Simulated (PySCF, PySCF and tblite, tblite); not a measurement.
# C₇H₁₂O: conformers and averaged spectra, part 2 of 4

PySCF and tblite. Atoms count from 0. The steps go on from the part before.

### Step 4. GFN2-xTB relaxation, conformer 5

The job: settings as JSON, then the geometry in Å.

```
{"job": {"xc": "GFN2-xTB", "basis": "xTB", "kind": "relax"}, "charge": 0, "multiplicity": 1}
C     -1.924500     1.167300    -1.156800
C     -1.563200     0.327700    -0.192600
C     -2.233300     0.311300     1.158700
C     -0.462700    -0.688300    -0.410400
C      0.807600    -0.306100     0.354500
C      2.018000    -1.213400     0.100800
C      2.735000     0.075900    -0.307300
O      1.500500     0.820600    -0.277400
H     -1.435100     1.170300    -2.122500
H     -2.731400     1.894100    -1.003000
H     -1.544300     0.580400     1.949800
H     -2.653100    -0.682200     1.369500
H     -3.078900     1.028400     1.205100
H     -0.808500    -1.676900    -0.059200
H     -0.252400    -0.799400    -1.470900
H      0.647100    -0.101200     1.426200
H      2.424500    -1.699800     0.997400
H      1.913300    -1.947300    -0.704500
H      3.184600     0.065500    -1.293400
H      3.451800     0.469700     0.432800
```

The program printed:

```text
step      E/eV     max force
  0    -683.54133    0.972
  1    -683.59389    0.474
  2    -683.61113    0.354
  3    -683.62105    0.261
  4    -683.62515    0.204
  5    -683.62770    0.155
  6    -683.62968    0.121
  7    -683.63079    0.071
  8    -683.63132    0.046
  9    -683.63173    0.053
 10    -683.63204    0.067
 11    -683.63233    0.066
 12    -683.63262    0.051
 13    -683.63295    0.050
 14    -683.63330    0.050
 15    -683.63363    0.045
 16    -683.63391    0.039
 17    -683.63391    0.039
 18    -683.63404    0.035
 19    -683.63431    0.024
 20    -683.63439    0.023
 21    -683.63457    0.039
 22    -683.63469    0.039
 23    -683.63486    0.036
 24    -683.63505    0.033
 25    -683.63529    0.036
 26    -683.63555    0.038
 27    -683.63586    0.050
 28    -683.63624    0.051
 29    -683.63666    0.056
 30    -683.63706    0.065
 31    -683.63748    0.062
 32    -683.63800    0.069
 33    -683.63863    0.074
 34    -683.63927    0.062
 35    -683.63982    0.059
 36    -683.64024    0.055
 37    -683.64060    0.044
 38    -683.64096    0.052
 39    -683.64128    0.053
 40    -683.64152    0.037
 41    -683.64168    0.024
 42    -683.64179    0.022
 43    -683.64186    0.022
 44    -683.64193    0.020
 45    -683.64198    0.016
 46    -683.64202    0.017
 47    -683.64205    0.014
 48    -683.64209    0.013
 49    -683.64213    0.012
 50    -683.64215    0.013
 51    -683.64218    0.012
 52    -683.64221    0.014
 53    -683.64224    0.015
 54    -683.64228    0.016
 55    -683.64232    0.016
 56    -683.64235    0.015
 57    -683.64238    0.012
 58    -683.64240    0.010
 59    -683.64242    0.011
 60    -683.64245    0.013
 61    -683.64247    0.012
 62    -683.64250    0.011
 63    -683.64253    0.012
 64    -683.64257    0.017
 65    -683.64260    0.021
 66    -683.64264    0.019
 67    -683.64269    0.015
 68    -683.64274    0.017
 69    -683.64280    0.015
 70    -683.64284    0.013
 71    -683.64288    0.013
 72    -683.64291    0.011
 73    -683.64294    0.012
 74    -683.64296    0.011
 75    -683.64299    0.011
 76    -683.64300    0.009
 77    -683.64302    0.007
 78    -683.64302    0.008
 79    -683.64303    0.008
 80    -683.64305    0.010
 81    -683.64306    0.011
 82    -683.64307    0.009
 83    -683.64307    0.006
 84    -683.64309    0.010
 85    -683.64310    0.010
 86    -683.64311    0.008
 87    -683.64312    0.008
 88    -683.64313    0.009
 89    -683.64314    0.009
 90    -683.64315    0.009
 91    -683.64317    0.009
 92    -683.64318    0.008
 93    -683.64319    0.009
 94    -683.64320    0.010
 95    -683.64321    0.008
 96    -683.64322    0.008
 97    -683.64323    0.007
 98    -683.64324    0.008
 99    -683.64326    0.009
100    -683.64327    0.005
101    -683.64327    0.004
102    -683.64327    0.005
103    -683.64328    0.005
104    -683.64328    0.005
105    -683.64329    0.004
```

Gain 0.102 eV; displacement 0.13 Å root mean square.

GFN2-xTB relaxation, conformer 6:

The job: settings as JSON, then the geometry in Å.

```
{"job": {"xc": "GFN2-xTB", "basis": "xTB", "kind": "relax"}, "charge": 0, "multiplicity": 1}
C     -1.213300     0.789600    -1.471200
C     -1.425900    -0.061900    -0.465500
C     -2.800800    -0.280200     0.096600
C     -0.358400    -0.894500     0.225100
C      1.069100    -0.572600    -0.179200
C      1.677800     0.743000     0.323500
C      2.783200    -0.142100     0.889900
O      2.030700    -1.337500     0.607100
H     -0.243900     0.969300    -1.912000
H     -2.052400     1.346900    -1.902200
H     -3.103200    -1.329800    -0.004500
H     -3.563700     0.321200    -0.430300
H     -2.850400     0.001200     1.162200
H     -0.451800    -0.771200     1.316300
H     -0.562300    -1.950500     0.022300
H      1.254100    -0.760400    -1.239400
H      2.006800     1.445100    -0.446700
H      1.096700     1.267500     1.083600
H      2.968700    -0.028400     1.970600
H      3.733800    -0.130600     0.350800
```

The program printed:

```text
step      E/eV     max force
  0    -683.57574    0.748
  1    -683.61089    0.411
  2    -683.61999    0.395
  3    -683.62573    0.181
  4    -683.62892    0.108
  5    -683.63084    0.104
  6    -683.63250    0.088
  7    -683.63364    0.082
  8    -683.63441    0.074
  9    -683.63497    0.051
 10    -683.63546    0.060
 11    -683.63595    0.057
 12    -683.63651    0.068
 13    -683.63718    0.072
 14    -683.63795    0.068
 15    -683.63881    0.080
 16    -683.63968    0.075
 17    -683.64040    0.046
 18    -683.64090    0.051
 19    -683.64127    0.053
 20    -683.64162    0.049
 21    -683.64202    0.047
 22    -683.64243    0.044
 23    -683.64284    0.042
 24    -683.64323    0.049
 25    -683.64362    0.050
 26    -683.64401    0.042
 27    -683.64439    0.049
 28    -683.64479    0.047
 29    -683.64516    0.053
 30    -683.64550    0.054
 31    -683.64583    0.048
 32    -683.64619    0.050
 33    -683.64660    0.050
 34    -683.64698    0.051
 35    -683.64728    0.036
 36    -683.64728    0.036
 37    -683.64741    0.033
 38    -683.64780    0.033
 39    -683.64791    0.032
 40    -683.64817    0.037
 41    -683.64834    0.043
 42    -683.64853    0.031
 43    -683.64872    0.033
 44    -683.64892    0.034
 45    -683.64915    0.032
 46    -683.64936    0.032
 47    -683.64955    0.028
 48    -683.64972    0.026
 49    -683.64989    0.027
 50    -683.65003    0.025
 51    -683.65015    0.024
 52    -683.65025    0.028
 53    -683.65034    0.028
 54    -683.65044    0.026
 55    -683.65055    0.031
 56    -683.65065    0.029
 57    -683.65075    0.021
 58    -683.65084    0.020
 59    -683.65092    0.020
 60    -683.65101    0.023
 61    -683.65111    0.025
 62    -683.65120    0.030
 63    -683.65130    0.023
 64    -683.65139    0.027
 65    -683.65148    0.027
 66    -683.65157    0.024
 67    -683.65166    0.025
 68    -683.65177    0.026
 69    -683.65190    0.030
 70    -683.65204    0.030
 71    -683.65222    0.037
 72    -683.65241    0.034
 73    -683.65259    0.025
 74    -683.65274    0.025
 75    -683.65288    0.025
 76    -683.65301    0.024
 77    -683.65314    0.023
 78    -683.65324    0.022
 79    -683.65333    0.020
 80    -683.65342    0.018
 81    -683.65348    0.018
 82    -683.65352    0.011
 83    -683.65355    0.010
 84    -683.65357    0.009
 85    -683.65358    0.009
 86    -683.65360    0.007
 87    -683.65361    0.009
 88    -683.65362    0.008
 89    -683.65363    0.007
 90    -683.65364    0.005
 91    -683.65364    0.004
 92    -683.65364    0.005
 93    -683.65365    0.004
 94    -683.65365    0.006
 95    -683.65365    0.004
 96    -683.65366    0.003
```

Relaxing gained 0.078 eV and moved the atoms by 0.16 Å on average (rms).

### Step 5. GFN2-xTB relaxation, conformer 7

The job: settings as JSON, then the geometry in Å.

```
{"job": {"xc": "GFN2-xTB", "basis": "xTB", "kind": "relax"}, "charge": 0, "multiplicity": 1}
C      1.674800    -1.459000    -0.437800
C      1.574400    -0.162000    -0.078600
C      2.836400     0.666900     0.053100
C      0.297700     0.592000     0.237900
C     -0.951900    -0.290100     0.341700
C     -2.265500     0.468800     0.599200
C     -2.761800    -0.219500    -0.663700
O     -1.428900    -0.695900    -0.971800
H      0.797900    -2.092100    -0.558300
H      2.619500    -1.922100    -0.648900
H      2.770000     1.527300    -0.629300
H      3.727900     0.103000    -0.199300
H      2.934900     1.042200     1.084000
H      0.434900     1.084600     1.211500
H      0.154600     1.380500    -0.502900
H     -0.836900    -1.155600     1.008500
H     -2.778500     0.194500     1.525500
H     -2.203000     1.553300     0.523600
H     -3.151800     0.446100    -1.429100
H     -3.449900    -1.052100    -0.491200
```

The program printed:

```text
step      E/eV     max force
  0    -683.50620    1.605
  1    -683.56215    1.121
  2    -683.58406    0.441
  3    -683.59558    0.263
  4    -683.60245    0.167
  5    -683.60495    0.163
  6    -683.60840    0.141
  7    -683.61017    0.103
  8    -683.61147    0.085
  9    -683.61235    0.073
 10    -683.61322    0.086
 11    -683.61405    0.087
 12    -683.61499    0.070
 13    -683.61600    0.073
 14    -683.61699    0.074
 15    -683.61778    0.074
 16    -683.61837    0.070
 17    -683.61888    0.060
 18    -683.61941    0.061
 19    -683.61995    0.055
 20    -683.62049    0.054
 21    -683.62107    0.067
 22    -683.62181    0.073
 23    -683.62273    0.066
 24    -683.62368    0.069
 25    -683.62444    0.060
 26    -683.62507    0.055
 27    -683.62582    0.074
 28    -683.62688    0.076
 29    -683.62812    0.086
 30    -683.62920    0.067
 31    -683.62998    0.058
 32    -683.63063    0.069
 33    -683.63142    0.068
 34    -683.63236    0.090
 35    -683.63318    0.072
 36    -683.63368    0.045
 37    -683.63398    0.041
 38    -683.63418    0.030
 39    -683.63418    0.030
 40    -683.63425    0.027
 41    -683.63437    0.024
 42    -683.63442    0.031
 43    -683.63451    0.031
 44    -683.63457    0.016
 45    -683.63460    0.014
 46    -683.63463    0.013
 47    -683.63466    0.017
 48    -683.63469    0.014
 49    -683.63471    0.011
 50    -683.63474    0.013
 51    -683.63478    0.016
 52    -683.63481    0.014
 53    -683.63484    0.014
 54    -683.63487    0.014
 55    -683.63490    0.014
 56    -683.63494    0.014
 57    -683.63497    0.016
 58    -683.63501    0.020
 59    -683.63507    0.020
 60    -683.63513    0.019
 61    -683.63519    0.022
 62    -683.63525    0.021
 63    -683.63532    0.025
 64    -683.63542    0.031
 65    -683.63554    0.027
 66    -683.63565    0.025
 67    -683.63572    0.018
 68    -683.63578    0.016
 69    -683.63583    0.016
 70    -683.63590    0.019
 71    -683.63597    0.024
 72    -683.63606    0.025
 73    -683.63614    0.018
 74    -683.63622    0.022
 75    -683.63629    0.022
 76    -683.63634    0.017
 77    -683.63639    0.015
 78    -683.63644    0.015
 79    -683.63648    0.016
 80    -683.63651    0.012
 81    -683.63654    0.013
 82    -683.63658    0.018
 83    -683.63663    0.019
 84    -683.63669    0.020
 85    -683.63675    0.016
 86    -683.63680    0.015
 87    -683.63686    0.020
 88    -683.63693    0.026
 89    -683.63701    0.024
 90    -683.63707    0.019
 91    -683.63712    0.014
 92    -683.63716    0.015
 93    -683.63721    0.020
 94    -683.63728    0.023
 95    -683.63733    0.023
 96    -683.63737    0.015
 97    -683.63739    0.012
 98    -683.63740    0.009
 99    -683.63741    0.007
100    -683.63742    0.009
101    -683.63743    0.007
102    -683.63744    0.007
103    -683.63745    0.009
104    -683.63746    0.011
105    -683.63748    0.011
106    -683.63751    0.014
107    -683.63754    0.014
108    -683.63758    0.015
109    -683.63763    0.019
110    -683.63768    0.018
111    -683.63773    0.016
112    -683.63777    0.015
113    -683.63780    0.010
114    -683.63783    0.011
115    -683.63785    0.009
116    -683.63788    0.012
117    -683.63791    0.012
118    -683.63794    0.013
119    -683.63797    0.012
120    -683.63799    0.010
121    -683.63801    0.010
122    -683.63802    0.009
123    -683.63803    0.006
124    -683.63804    0.005
125    -683.63804    0.005
126    -683.63805    0.004
```

Gain 0.132 eV; displacement 0.21 Å root mean square.

**GFN2-xTB relaxation, conformer 8**

The job: settings as JSON, then the geometry in Å.

```
{"job": {"xc": "GFN2-xTB", "basis": "xTB", "kind": "relax"}, "charge": 0, "multiplicity": 1}
C      1.839800     0.933200    -0.558400
C      1.260400    -0.248100    -0.299900
C      1.831300    -1.167400     0.771000
C      0.094800    -0.768500    -1.103100
C     -1.257400    -0.187300    -0.676900
C     -1.675500    -0.029600     0.783300
C     -1.741000     1.464400     0.468100
O     -1.322000     1.255200    -0.892400
H      1.443200     1.577800    -1.338300
H      2.685100     1.300500     0.001600
H      1.052500    -1.425400     1.501100
H      2.652700    -0.707300     1.309800
H      2.185100    -2.087800     0.322600
H      0.271700    -0.579500    -2.163400
H      0.049700    -1.859900    -1.000400
H     -2.047800    -0.670200    -1.264000
H     -2.629600    -0.484200     1.041500
H     -0.933500    -0.301000     1.543200
H     -1.028800     2.091300     1.020100
H     -2.735700     1.904500     0.531300
```

The program printed:

```text
step      E/eV     max force
  0    -683.53425    1.206
  1    -683.57867    0.783
  2    -683.59040    0.345
  3    -683.59709    0.242
  4    -683.60467    0.195
  5    -683.60791    0.172
  6    -683.61162    0.118
  7    -683.61312    0.092
  8    -683.61403    0.059
  9    -683.61466    0.051
 10    -683.61538    0.063
 11    -683.61616    0.070
 12    -683.61708    0.087
 13    -683.61812    0.084
 14    -683.61923    0.084
 15    -683.62031    0.084
 16    -683.62130    0.064
 17    -683.62213    0.064
 18    -683.62278    0.060
 19    -683.62329    0.047
 20    -683.62375    0.046
 21    -683.62423    0.061
 22    -683.62472    0.055
 23    -683.62522    0.059
 24    -683.62570    0.071
 25    -683.62616    0.067
 26    -683.62660    0.051
 27    -683.62699    0.046
 28    -683.62735    0.045
 29    -683.62769    0.047
 30    -683.62801    0.042
 31    -683.62830    0.032
 32    -683.62830    0.032
 33    -683.62844    0.026
 34    -683.62870    0.033
 35    -683.62877    0.033
 36    -683.62896    0.046
 37    -683.62922    0.045
 38    -683.62937    0.030
 39    -683.62954    0.027
 40    -683.62972    0.035
 41    -683.62994    0.040
 42    -683.63015    0.031
 43    -683.63038    0.038
 44    -683.63063    0.036
 45    -683.63090    0.040
 46    -683.63117    0.032
 47    -683.63143    0.033
 48    -683.63173    0.040
 49    -683.63209    0.061
 50    -683.63247    0.064
 51    -683.63281    0.047
 52    -683.63308    0.041
 53    -683.63329    0.034
 54    -683.63347    0.036
 55    -683.63364    0.035
 56    -683.63383    0.033
 57    -683.63404    0.039
 58    -683.63428    0.039
 59    -683.63449    0.034
 60    -683.63468    0.038
 61    -683.63488    0.035
 62    -683.63514    0.041
 63    -683.63545    0.057
 64    -683.63575    0.053
 65    -683.63599    0.036
 66    -683.63617    0.032
 67    -683.63632    0.030
 68    -683.63644    0.031
 69    -683.63655    0.020
 70    -683.63663    0.020
 71    -683.63669    0.020
 72    -683.63676    0.020
 73    -683.63683    0.019
 74    -683.63691    0.021
 75    -683.63696    0.017
 76    -683.63701    0.016
 77    -683.63705    0.018
 78    -683.63711    0.017
 79    -683.63718    0.019
 80    -683.63723    0.015
 81    -683.63727    0.013
 82    -683.63730    0.013
 83    -683.63732    0.013
 84    -683.63734    0.009
 85    -683.63735    0.006
 86    -683.63736    0.006
 87    -683.63737    0.006
 88    -683.63738    0.007
 89    -683.63739    0.009
 90    -683.63740    0.014
 91    -683.63743    0.016
 92    -683.63746    0.015
 93    -683.63751    0.013
 94    -683.63755    0.015
 95    -683.63759    0.015
 96    -683.63763    0.017
 97    -683.63768    0.017
 98    -683.63772    0.020
 99    -683.63775    0.018
100    -683.63778    0.016
101    -683.63782    0.014
102    -683.63786    0.016
103    -683.63790    0.017
104    -683.63794    0.015
105    -683.63798    0.016
106    -683.63802    0.013
107    -683.63804    0.011
108    -683.63806    0.010
109    -683.63808    0.010
110    -683.63810    0.011
111    -683.63811    0.008
112    -683.63812    0.007
113    -683.63813    0.006
114    -683.63814    0.007
115    -683.63814    0.007
116    -683.63815    0.006
117    -683.63815    0.004
118    -683.63816    0.004
119    -683.63816    0.005
120    -683.63816    0.004
121    -683.63817    0.003
```

Gain 0.104 eV; displacement 0.18 Å root mean square.

### Step 6. Shieldings, conformer 1: PBE0/pcSseg-1

The job: settings as JSON, then the geometry in Å.

```
{"job": {"xc": "PBE0", "basis": "pcSseg-1", "kind": "nmr", "pop": true}, "charge": 0, "multiplicity": 1}
C      2.097416    -0.323822    -1.758334
C      1.551776    -0.087871    -0.576168
C      1.985206     1.030060     0.317393
C      0.408219    -0.913818    -0.053376
C     -0.924406    -0.183245    -0.224743
C     -2.165998    -0.919992     0.299473
C     -2.308928     0.276721     1.241285
O     -1.133130     0.886932     0.710415
H      1.767733    -1.133798    -2.387653
H      2.900295     0.280985    -2.144460
H      2.711407     1.670293    -0.175893
H      2.432491     0.629506     1.227214
H      1.116490     1.618636     0.606908
H      0.339787    -1.857601    -0.598260
H      0.553821    -1.124968     1.008146
H     -1.013039     0.184384    -1.254449
H     -2.971462    -1.048062    -0.418146
H     -1.953255    -1.866599     0.789771
H     -2.207234     0.059961     2.308654
H     -3.192339     0.901031     1.079186
```

The program printed:

```text
coarse grid: 16128 points
cycle   1  E = -348.5262928823  dE =  1.034e+00  |g| = 6.520e-01  |ddm| = 3.886e+00
cycle   2  E = -348.4540274105  dE =  7.227e-02  |g| = 9.185e-01  |ddm| = 1.340e+00
cycle   3  E = -348.6147293730  dE = -1.607e-01  |g| = 1.198e-01  |ddm| = 8.668e-01
cycle   4  E = -348.6174161929  dE = -2.687e-03  |g| = 3.229e-02  |ddm| = 1.096e-01
cycle   5  E = -348.6176549117  dE = -2.387e-04  |g| = 5.588e-03  |ddm| = 3.175e-02
cycle   6  E = -348.6176591132  dE = -4.201e-06  |g| = 3.410e-03  |ddm| = 6.828e-03
cycle   7  E = -348.6176620556  dE = -2.942e-06  |g| = 3.913e-04  |ddm| = 3.043e-03
final grid: 154128 points
cycle   8  E = -348.6784473233  dE = -3.991e-05  |g| = 1.278e-02  |ddm| = 3.397e-02
cycle   9  E = -348.6784149621  dE =  3.236e-05  |g| = 1.848e-02  |ddm| = 2.191e-02
cycle  10  E = -348.6784808775  dE = -6.592e-05  |g| = 1.941e-03  |ddm| = 1.330e-02
cycle  11  E = -348.6784816914  dE = -8.139e-07  |g| = 1.244e-04  |ddm| = 1.660e-03
cycle  12  E = -348.6784816929  dE = -1.500e-09  |g| = 9.308e-05  |ddm| = 1.749e-04
cycle  13  E = -348.6784816948  dE = -1.917e-09  |g| = 2.870e-05  |ddm| = 9.865e-05
cycle  14  E = -348.6784816950  dE = -1.917e-10  |g| = 7.519e-06  |ddm| = 2.847e-05
converged SCF energy = -348.6784816950

GIAO shielding tensors (ppm)
atom      isotropic    diamagn.    paramagn.     s11        s22        s33       span
  0 C       71.815     251.785    -179.970    -28.755    101.820    142.382    171.137
  1 C       30.135     260.763    -230.628    -95.411     23.964    161.852    257.263
  2 C      160.648     246.566     -85.917    145.759    150.783    185.403     39.643
  3 C      134.579     249.503    -114.924    121.200    130.841    151.696     30.495
  4 C       97.804     244.930    -147.126     73.214     87.621    132.578     59.364
  5 C      157.451     254.247     -96.797    139.010    149.939    183.404     44.395
  6 C      117.098     245.807    -128.709     89.237     92.286    169.771     80.534
  7 O      289.849     398.076    -108.228    231.496    280.276    357.775    126.279
  8 H       26.847      32.047      -5.199     23.469     25.514     31.559      8.090
  9 H       26.713      30.478      -3.764     23.964     25.365     30.811      6.848
 10 H       30.038      29.807       0.231     26.176     28.435     35.502      9.325
 11 H       29.948      29.054       0.893     26.528     28.010     35.305      8.776
 12 H       29.136      30.707      -1.571     23.598     30.256     33.553      9.955
 13 H       29.712      33.513      -3.801     25.915     29.785     33.436      7.521
 14 H       29.279      32.921      -3.642     26.970     29.307     31.561      4.591
 15 H       26.985      32.841      -5.856     23.952     27.773     29.231      5.280
 16 H       28.910      30.719      -1.809     25.719     27.231     33.780      8.061
 17 H       29.474      31.556      -2.082     26.907     28.259     33.256      6.350
 18 H       26.951      29.035      -2.084     24.041     24.687     32.126      8.085
 19 H       26.875      28.273      -1.398     23.864     24.939     31.823      7.958
```

It took 32 s on 1 thread of Arm Neoverse V1, shared host; peak memory 0.86 GiB.

Key values: HOMO -6.86 eV, LUMO 0.61 eV; dipole 1.96 D.

(Continued in part 3 of 4.)
